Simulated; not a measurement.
# Na4Au: further runs on a relaxed guess, part 3 of 3

Aim: for this structure of Na4Au, compute bands, density of states and charges, tighten the relaxation, test it by its phonons and repeat the electronic structure at other levels of theory.

DFT PBE, scalar-relativistic, plane waves, PAW. The steps go on from the part before.

### 6 The same geometry with r2SCAN

Contents of input.yaml:

```yaml
crystal:
  lattice:
    - [4.7769458896, -3.483121959, 0.0342866706]
    - [4.7769458896, 3.483121959, 0.0342866706]
    - [-4.3746399924, 0.0, 4.6971467708]
  atoms:
    - { symbol: Na, position: [0.856674878, 0.4979112528, 0.4239414229] }
    - { symbol: Na, position: [0.1450902538, 0.5013980544, 0.0709276297] }
    - { symbol: Na, position: [0.4986019456, 0.8549097462, 0.9290723703] }
    - { symbol: Na, position: [0.5020887472, 0.143325122, 0.5760585771] }
    - { symbol: Au, position: [-0.0004018203, 1.0004018203, 0.5] }
basis:
  ecutwfc: 500
kpoints:
  mp_grid: { grid: [8, 8, 8] }
  band_path:
    path:
      - [[0.0, 0.0, 0.0], [0.49492083, -0.49492083, 0.0]]
      - [[0.50507917, 0.49492083, 0.0], [0.5, 0.5, 0.0], [0.0, 0.0, 0.0], [0.0, 0.0, 0.5], [0.24838263, -0.24838263, 0.5]]
      - [[-0.24838263, -0.75161737, 0.5], [-0.5, -0.5, 0.5], [0.0, 0.0, 0.0]]
      - [[0.0, -0.5, 0.5], [0.0, 0.0, 0.0], [0.5, 0.0, 0.0]]
    npoints: 14
hamiltonian:
  xc: r2scan
scf:
  occupations: { method: gaussian, width: 0.1 }
  n_extra_bands: 12
output:
  forces: true
  stress: true
  eigenvalues: true
  populations: true
  dos: { projected: true, de: 0.02, nscf_kmesh: { grid: [10, 10, 10] } }
  bader: true
```

Launch:

```bash
dft run input.yaml --threads 1 --pin off --max-ram 3072MiB --backend cpu --events-out ev --progress --plain --runs-dir out
```

Log:

```text
Warning: RAYON_NUM_THREADS=1 ignored (pool sized by the plan → 1); use --threads N
scf.n_extra_bands = 12 over 28 filled bands (N_el = 55.0): the run solves 40 bands
Engine: dft, x86_64-unknown-linux-gnu
Pseudopotentials: kind: paw
Pseudopotential: Na, paw, valence charge 9, recommended cutoff 500 eV (meta_gga), Na.paw
Pseudopotential: Au, paw, valence charge 19, recommended cutoff 500 eV (meta_gga), Au.paw
Functional definition: r2SCAN
  parameter k0 = 0.174
  parameter k1 = 0.065
  parameter a1 = 4.9479
  exchange = r2scan_x(k0 = k0, k1 = k1, a1 = a1)
  correlation = r2scan_c
Crystal: 5 atoms, lattice volume = 157.354 Å³
Basis set: ecut = 500 eV, 3999 PW (Γ), exchange–correlation on 180×180×192 points (64 copies of the dense FFT grid, shifted against one another)
Bands: 40, of which v1, the nominal top of the filled ones, is band 28 counted from 1 (27 counted from 0)
Symmetry: 2 space group operations
Space group: C2 (ITA 5), of the structure as read, at distance tolerance 5.4e-5 Å
k-points: 150 of 512 (time reversal used)
Non-local potential: Na, projectors of the file, l = 0: 3, l = 1: 2, l = 2: 1
Non-local potential: Au, projectors of the file, l = 0: 3, l = 1: 2, l = 2: 2, l = 3: 1
PAW form: soft (Blöchl's): semilocal exchange-correlation on the pseudo side does not see the compensation charge
PAW frozen core: Na, regenerated for the run's functional (the file was generated under x = pbe(κ = 0.804, μ = 0.2195149727645171), c = pbe(β = 0.06672455060314922))
PAW frozen core: Au, regenerated for the run's functional (the file was generated under x = pbe(κ = 0.804, μ = 0.2195149727645171), c = pbe(β = 0.06672455060314922))
PAW one-centre angular grid: Na, 302 points (default); XC on 339 of its mesh's 2595 points in the sphere
PAW one-centre angular grid: Au, 590 points (default); XC on 160 Gauss nodes
Initial density: superposition of atomic densities (neutral atoms: chi_scale 0, normalization atom), corrected by the library's trained network
Initial wavefunctions: pseudopotential atomic-orbital guess
Functional: x = r2scan, c = r2scan; τ floored in thin density (d = 2e-4 eV/Å³)
SCF iter   1: F=—  HF=-19118.660010 eV  |F-HF|=—  |Δ(HF+E_count)|=         —  Δρ=7.86e-3  dr2=8.65e-2  dr2_τ=1.58e-2  ethr=1.77e-3  ⟨swp⟩=8.9  Hψ=28220  notcnv=0  defer=296
preconditioner: auto → LDOS  [metal: Δε(μ)=0.007 eV  Ē_g=8.802 eV  σ=0.100 eV  W_gap=0.04  n_scr=34 (ndim 8)  ℏωp=11.5 eV  f_vac=0.022  D(μ)=2.27/eV (n_scr^D=12)  β→1.0]
SCF iter   2: F=—  HF=-19118.671868 eV  |F-HF|=—  |Δ(HF+E_count)|=   1.19e-2  Δρ=7.01e-3  dr2=5.95e-2  dr2_τ=7.84e-3  ethr=1.57e-4  ⟨swp⟩=2.0  Hψ=12183  notcnv=0  defer=870
SCF iter   3: F=—  HF=-19118.650889 eV  |F-HF|=—  |Δ(HF+E_count)|=   2.10e-2  Δρ=1.08e-3  dr2=3.84e-3  dr2_τ=3.03e-4  ethr=1.08e-4  ⟨swp⟩=2.0  Hψ=10075  notcnv=0  defer=870
SCF iter   4: F=—  HF=-19118.650683 eV  |F-HF|=—  |Δ(HF+E_count)|=   2.06e-4  Δρ=4.12e-4  dr2=3.82e-4  dr2_τ=2.81e-5  ethr=6.98e-6  ⟨swp⟩=2.0  Hψ=8278  notcnv=0  defer=868
SCF iter   5: F=—  HF=-19118.650964 eV  |F-HF|=—  |Δ(HF+E_count)|=   2.81e-4  Δρ=8.59e-5  dr2=2.68e-5  dr2_τ=2.49e-7  ethr=6.94e-7  ⟨swp⟩=3.0  Hψ=9429  notcnv=0  defer=868
SCF iter   6: F=—  HF=-19118.650985 eV  |F-HF|=—  |Δ(HF+E_count)|=   2.03e-5  Δρ=3.13e-5  dr2=6.17e-6  dr2_τ=2.59e-8  ethr=4.87e-8  ⟨swp⟩=2.0  Hψ=6290  notcnv=0  defer=868
SCF iter   7: F=—  HF=-19118.650994 eV  |F-HF|=—  |Δ(HF+E_count)|=   9.66e-6  Δρ=9.04e-6  dr2=2.24e-7  dr2_τ=6.72e-9  ethr=1.12e-8  ⟨swp⟩=3.0  Hψ=7844  notcnv=0  defer=868
SCF iter   8: F=-19118.650995 eV  HF=-19118.650995 eV  |F-HF|=2.81e-9  |Δ(HF+E_count)|=   2.95e-7  Δρ=2.95e-6  dr2=3.28e-8  dr2_τ=1.02e-9  ethr=1.82e-10  ⟨swp⟩=12.6  Hψ=31714  notcnv=0
SCF 1 converged in 8 iterations: F = -19118.650995 eV  dr2 = 3.28e-8
NSCF: frozen V_eff on 130 k-points
NSCF: frozen V_eff on 282 k-points
SCF converged after 8 iterations
Free energy (F): -19118.650995 eV
Harris-Foulkes:  -19118.650995 eV  (|F-HF|=2.81e-9)
Internal energy: -19118.640008 eV  (E = F + TS)
E sigma→0 (E₀):  -19118.645501 eV
Entropy (-TS):   -0.010986 eV (-2.197 meV/atom)
Fermi energy:    3.788803 eV
--- Per-component energies (eV) ---
  E_band       = -1466.689874
  E_kinetic    = 1088.684216
  E_local      = -9078.665218  (includes V_loc(G=0)·N_el)
  E_nonlocal   = 537.510300
  E_hartree    = 3528.627833
  E_xc         = -362.485636
  E_vxc        = -525.801504  (∫ρ·V_xc dr)
  E_paw        = -10801.881989  (= ΣΔE_a)
  E_vpaw       = -587.553504  (= ΣTr[D̂ρ^β])
  E_aug_tail   = 0.000714  (compensation charges beyond the density's cutoff)
  E_vtau       = 41.877156  (kinetic-family band-sum trace: ∫τ·v_τ [+ j·A + Jᵃ·Aᵃ] dr)
  E_ewald      = -4030.148835
  E_core_change = -0.281393  (= ΣΔE_core)
  E_smearing   = -0.010986  (= −TS)
  E_closure    = -0.000000  (closes the sum)
  Σ components = -19118.650995   (vs F -19118.650995, Δ=0.00e0)
--- Forces (eV/Å), atoms counted from 1 ---
  atom   1  Na     0.01356630    -0.02378898     0.01785472
  atom   2  Na    -0.01654204     0.02703617    -0.01146091
  atom   3  Na     0.01654204     0.02703617     0.01146091
  atom   4  Na    -0.01356630    -0.02378898    -0.01785472
  atom   5  Au    -0.00000000    -0.00596720    -0.00000000
  max |Σ_I F_I| component: 5.27e-4 eV/Å
--- Stress (GPa, compression-positive) ---
       -0.400131      -0.000000      -0.099776
       -0.000000      -0.401555      -0.000000
       -0.099776      -0.000000      -0.343839
  P = ⅓ Tr σ = -0.3818 GPa (-3.818 kbar)
--- Band table (eV; the first three rows and the last of 150) ---
  k-point 0: bands = ["-103.6508", "-54.5056", "-54.5041", "-54.4792", "-51.4884", "-51.4870", "-51.4816", "-51.4809", "-21.9371", "-21.9293", "-21.9293", "-21.9180", "-21.9117", "-21.9083", "-21.9076", "-21.9057", "-21.8708", "-21.8697", "-21.8625", "-21.8543", "-1.0843", "-0.3680", "-0.3261", "-0.3231", "-0.2737", "-0.2064", "4.3521", "5.5167", "5.5532", "6.1171", "6.9741", "7.1177", "7.1383", "7.2356", "7.6442", "9.1066", "9.1125", "9.1919", "13.2251", "13.3164"]
  k-point 1: bands = ["-103.6508", "-54.5056", "-54.5041", "-54.4792", "-51.4883", "-51.4870", "-51.4817", "-51.4809", "-21.9372", "-21.9308", "-21.9265", "-21.9191", "-21.9125", "-21.9080", "-21.9070", "-21.9051", "-21.8711", "-21.8693", "-21.8635", "-21.8546", "-0.9939", "-0.3645", "-0.3253", "-0.3198", "-0.2774", "-0.2029", "3.9226", "5.3534", "5.5914", "5.8890", "6.5757", "6.7754", "7.1967", "7.8614", "8.2499", "9.3212", "9.4951", "9.9136", "12.1174", "13.4294"]
  k-point 2: bands = ["-103.6508", "-54.5056", "-54.5041", "-54.4792", "-51.4882", "-51.4870", "-51.4817", "-51.4809", "-21.9372", "-21.9311", "-21.9228", "-21.9213", "-21.9143", "-21.9071", "-21.9061", "-21.9043", "-21.8718", "-21.8680", "-21.8658", "-21.8556", "-0.7512", "-0.3624", "-0.3164", "-0.3059", "-0.2837", "-0.1902", "3.1588", "5.0047", "5.1784", "5.2745", "6.4562", "7.0833", "7.5967", "8.6097", "9.1371", "9.7726", "10.2858", "11.4210", "11.6417", "12.2403"]
  k-point 149: bands = ["-103.6508", "-54.5056", "-54.5042", "-54.4792", "-51.4879", "-51.4870", "-51.4819", "-51.4810", "-21.9350", "-21.9335", "-21.9214", "-21.9198", "-21.9116", "-21.9109", "-21.9070", "-21.9028", "-21.8752", "-21.8663", "-21.8635", "-21.8596", "-0.4584", "-0.3704", "-0.2907", "-0.2761", "-0.2270", "-0.0284", "2.0657", "4.4993", "4.7463", "4.9006", "6.1947", "7.7478", "8.8384", "9.1345", "10.0346", "10.6956", "11.4650", "11.8792", "12.1054", "13.0153"]
--- Löwdin populations: 5 sites ---
  site symbol       q [e]
     0     Na      8.8232
     1     Na      8.8216
     2     Na      8.8216
     3     Na      8.8232
     4     Au     19.4692
  spilling = 0.004386 (of n_electrons = 55.000000)
--- Bader charges: 5 sites ---
  site symbol  charge [e]  shift [e]
     0     Na      0.6085     0.0000
     1     Na      0.6129     0.0000
     2     Na      0.6129     0.0000
     3     Na      0.6085     0.0000
     4     Au     -2.4428     0.0001
  estimated error of the sums over rays = 4.4e-4 e
```

Run time: 5.7 min. Hardware: 1 thread of Intel Xeon Platinum 8375C at 2.90GHz (Ice Lake), shared host; peak memory 1.8 GiB.

By site:

```csv
atom,Löwdin electrons,Bader charge (e),Bader volume (Å³)
Na1,8.82,+0.61,17.9
Na2,8.82,+0.61,17.7
Na3,8.82,+0.61,17.7
Na4,8.82,+0.61,17.9
Au5,19.47,-2.44,86.0
```

The Löwdin counts miss 0.24 of the 55 electrons, which the atomic orbitals do not span, so they are no charges.

bands.tsv at the labelled points (eV, zero at the Fermi level; the bands nearest the Fermi level):

```
point  band 24  band 25  band 26  band 27  band 28  band 29  band 30  band 31
    Γ    -4.11    -4.06    -4.00     0.56     1.73     1.76     2.33     3.19
    C    -4.06    -4.06    -3.54    -0.46    -0.39     0.09     0.31     0.80
   C2    -4.06    -4.06    -3.54    -0.46    -0.39     0.09     0.31     0.80
   Y2    -4.06    -4.06    -3.54    -0.46    -0.39     0.09     0.31     0.80
    Γ    -4.11    -4.06    -4.00     0.56     1.73     1.76     2.33     3.19
   M2    -4.07    -4.01    -3.81    -1.70     0.70     0.94     1.09     2.39
    D    -4.07    -4.03    -3.79    -0.94    -0.92    -0.67     4.12     4.24
   D2    -4.07    -4.03    -3.79    -0.94    -0.92    -0.67     4.12     4.24
    A    -4.07    -4.02    -3.82    -1.72     0.71     0.96     1.11     2.41
    Γ    -4.11    -4.06    -4.00     0.56     1.73     1.76     2.33     3.19
   L2    -4.07    -4.01    -3.81    -1.69     0.64     0.90     1.07     2.36
    Γ    -4.11    -4.06    -4.00     0.56     1.73     1.76     2.33     3.19
   V2    -4.05    -4.02    -3.91    -1.98     1.20     1.32     1.47     2.79
```

Counts of states by energy window (eV from the Fermi level), total and by projection:

```csv
from,to,total,Na 3s,Au 6s,Au 5d
-4,-3,1.95,0.22,0.68,1.03
-3,-2,0.00,0.00,0.00,0.00
-2,-1,1.54,1.31,0.14,0.01
-1,0,1.46,1.13,0.16,0.02
0,1,2.12,1.37,0.09,0.02
1,2,2.15,0.83,0.08,0.01
2,3,2.28,0.56,0.09,0.01
3,4,2.69,0.44,0.04,0.01
4,5,2.45,0.24,0.02,0.00
5,6,2.71,0.20,0.02,0.00
```

Below -4 eV lie 50 or so more states.

### 7 The same geometry with PBEsol

Edit input.yaml of step 6 so:

```diff
@@ -12,3 +12,3 @@
 basis:
-  ecutwfc: 500
+  ecutwfc: 420
 kpoints:
@@ -23,3 +23,3 @@
 hamiltonian:
-  xc: r2scan
+  xc: pbesol
 scf:
```

Launch:

```bash
dft run input.yaml --threads 1 --pin off --max-ram 3072MiB --backend cpu --events-out ev --progress --plain --runs-dir out
```

Log (excerpt; [...] marks lines left out):

```text
Warning: RAYON_NUM_THREADS=1 ignored (pool sized by the plan → 1); use --threads N
scf.n_extra_bands = 12 over 28 filled bands (N_el = 55.0): the run solves 40 bands
[...]
[... 3 set-up lines as earlier in the session ...]
Functional definition: PBEsol
[...]
Crystal: 5 atoms, lattice volume = 157.354 Å³
[...]
--- Löwdin populations: 5 sites ---
  site symbol       q [e]
     0     Na      8.8367
     1     Na      8.8353
     2     Na      8.8353
     3     Na      8.8367
     4     Au     19.4378
  spilling = 0.003965 (of n_electrons = 55.000000)
--- Bader charges: 5 sites ---
  site symbol  charge [e]  shift [e]
     0     Na      0.5543     0.0000
     1     Na      0.5564     0.0000
     2     Na      0.5564     0.0000
     3     Na      0.5543     0.0000
     4     Au     -2.2215     0.0000
  estimated error of the sums over rays = 3.9e-4 e
```

It took 3.2 min on 1 thread of Intel Xeon Platinum 8375C at 2.90GHz (Ice Lake), shared host; peak memory 1.3 GiB.

Per atom:

```csv
atom,Löwdin electrons,Bader charge (e),Bader volume (Å³)
Na1,8.84,+0.55,19.6
Na2,8.84,+0.56,19.5
Na3,8.84,+0.56,19.5
Na4,8.84,+0.55,19.6
Au5,19.44,-2.22,79.1
```

The Löwdin counts miss 0.22 of the 55 electrons, which the atomic orbitals do not span, so they are no charges.

bands.tsv at the labelled points (eV, zero at the Fermi level; the bands nearest the Fermi level):

```
point  band 24  band 25  band 26  band 27  band 28  band 29  band 30  band 31
    Γ    -3.81    -3.76    -3.69     0.59     1.68     1.71     2.20     2.99
    C    -3.75    -3.75    -3.27    -0.50    -0.44     0.15     0.17     0.85
   C2    -3.75    -3.75    -3.27    -0.50    -0.44     0.15     0.17     0.85
   Y2    -3.75    -3.75    -3.27    -0.50    -0.44     0.14     0.17     0.85
    Γ    -3.81    -3.76    -3.69     0.59     1.68     1.71     2.20     2.99
   M2    -3.76    -3.71    -3.54    -1.61     0.69     0.84     1.08     2.19
    D    -3.77    -3.73    -3.53    -0.88    -0.86    -0.62     3.92     4.03
   D2    -3.77    -3.73    -3.53    -0.88    -0.86    -0.62     3.92     4.03
    A    -3.76    -3.71    -3.54    -1.63     0.70     0.86     1.10     2.21
    Γ    -3.81    -3.76    -3.69     0.59     1.68     1.71     2.20     2.99
   L2    -3.76    -3.71    -3.54    -1.59     0.64     0.80     1.06     2.16
    Γ    -3.81    -3.76    -3.69     0.59     1.68     1.71     2.20     2.99
   V2    -3.75    -3.72    -3.63    -1.87     1.21     1.29     1.32     2.54
```

States per cell in windows of 1 eV, from dos.tsv and pdos.tsv (zero at the Fermi level):

```
from  to  total  Na 3s  Au 6s  Au 5d
  -4  -3  11.26   0.52   0.95   9.75
  -3  -2   0.00   0.00   0.00   0.00
  -2  -1   1.44   1.24   0.12   0.01
  -1   0   1.56   1.22   0.18   0.02
   0   1   2.25   1.48   0.10   0.02
   1   2   2.27   0.87   0.10   0.01
   2   3   2.46   0.58   0.09   0.01
   3   4   2.96   0.45   0.04   0.01
   4   5   2.71   0.23   0.02   0.01
   5   6   2.83   0.21   0.02   0.00
```

Below -4 eV lie 41 or so more states.

### 8 The levels side by side

```csv
level,gap (eV),pressure (GPa),CPU time,against the first
PBE,0.00,0.0,3.3 min,× 1
r2SCAN,0.00,-0.4,5.7 min,× 1.7
PBEsol,0.00,-0.6,3.1 min,× 0.96
```

All at the geometry relaxed with the first.

### 9 What came out

What follows sums up all 3 parts.

```
                          quantity                          value
                               gap                   none (metal)
         states at the Fermi level           1.85 per eV per cell
                     Bader charges           Na +0.55, Au -2.19 e
                      gap (r2SCAN)                   none (metal)
states at the Fermi level (r2SCAN)           1.76 per eV per cell
            Bader charges (r2SCAN)           Na +0.61, Au -2.44 e
                      gap (PBEsol)                   none (metal)
states at the Fermi level (PBEsol)           1.85 per eV per cell
            Bader charges (PBEsol)  Na +0.55 to +0.56, Au -2.22 e
```

What this shows: There is no gap at this level. Of the projected weight within 0.25 eV of the Fermi level, the largest part is Na 3s (89 %). The projections leave out shells that the potentials don't hold, such as empty d states. Charge transfer between the atoms is strong (Bader charges up to 2.2 e). All levels find a metal. At this fixed cell PBEsol gives -0.6 GPa, so it would relax to a smaller volume. These runs have no spin-orbit coupling; with Au it would split and shift bands.
